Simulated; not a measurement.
# MnCu: the cost of one run

Program: an electronic-structure code. Level of theory: DFT PBE, scalar-relativistic, plane waves, PAW. These are calculated values, not measurements.

3 further runs of the same task are left out: 1 that didn't finish, 2 set aside as unsound or not needed.

### Step 1. The system as given

Symmetry: P6_3/mmc, No. 194, hexagonal system. The conventional cell has a = 4.201 Å, b = 4.201 Å, c = 5.066 Å, α = 90.00°, β = 90.00°, γ = 120.00°. Cu (site symmetry -3m) is surrounded by 2 Cu at 2.53 Å and 6 Sn at 2.74 Å. Around Sn (site symmetry -6m2) lie 6 Cu at 2.74 Å.

Coordinates:

```cif
data_structure
_symmetry_space_group_name_H-M 'P 1'
_symmetry_Int_Tables_number 1
_cell_length_a 4.2007
_cell_length_b 4.2007
_cell_length_c 5.0663
_cell_angle_alpha 90.000
_cell_angle_beta 90.000
_cell_angle_gamma 120.000
_cell_volume 77.42
loop_
_atom_site_label
_atom_site_type_symbol
_atom_site_fract_x
_atom_site_fract_y
_atom_site_fract_z
_atom_site_occupancy
Cu1 Cu 0.00000 0.00000 0.00000 1
Cu2 Cu 0.00000 0.00000 0.50000 1
Sn1 Sn 0.33333 0.66667 0.25000 1
Sn2 Sn 0.66667 0.33333 0.75000 1
```

This cell was relaxed beforehand with the same method: volume 19.36 Å³/atom, gap on the mesh none (metal).

### Step 2. Sn → Mn: the starting cell

MnCu starts from the relaxed positions of CuSn, with all lengths scaled by 1.000, a guess from tabulated radii. Atoms that may carry a moment start with parallel spins.

### Step 3. Probe: one point at the start (MnCu)

Input file input.yaml:

```yaml
crystal:
  lattice:
    - [4.2006666618, 0.0, 0.0]
    - [-2.1003333309, 3.6378840419, 0.0]
    - [0.0, 0.0, 5.066327494]
  atoms:
    - { symbol: Cu, position: [0.0, 0.0, 0.0] }
    - { symbol: Cu, position: [0.0, 0.0, 0.5] }
    - { symbol: Mn, position: [0.3333333333, 0.6666666667, 0.25], spin: 4.0 }
    - { symbol: Mn, position: [0.6666666667, 0.3333333333, 0.75], spin: 4.0 }
basis:
  ecutwfc: 420
kpoints:
  mp_grid: { grid: [6, 6, 4] }
hamiltonian:
  xc: pbe
scf:
  occupations: { method: gaussian, width: 0.1 }
  lower_state_search: "off"
output:
  forces: true
  stress: true
  eigenvalues: true
  populations: true
magnetization:
  spin_polarized: true
```

Launch:

```sh
dft run input.yaml --threads 1 --pin off --max-ram 2560MiB --backend cpu --events-out ev --progress --plain --runs-dir out
```

**Question.** How long does this run take on 1 thread of AMD EPYC 7R43 (Zen 3), shared host, and how much memory does it need?

About 8.9 s, with a peak of 0.47 GiB.
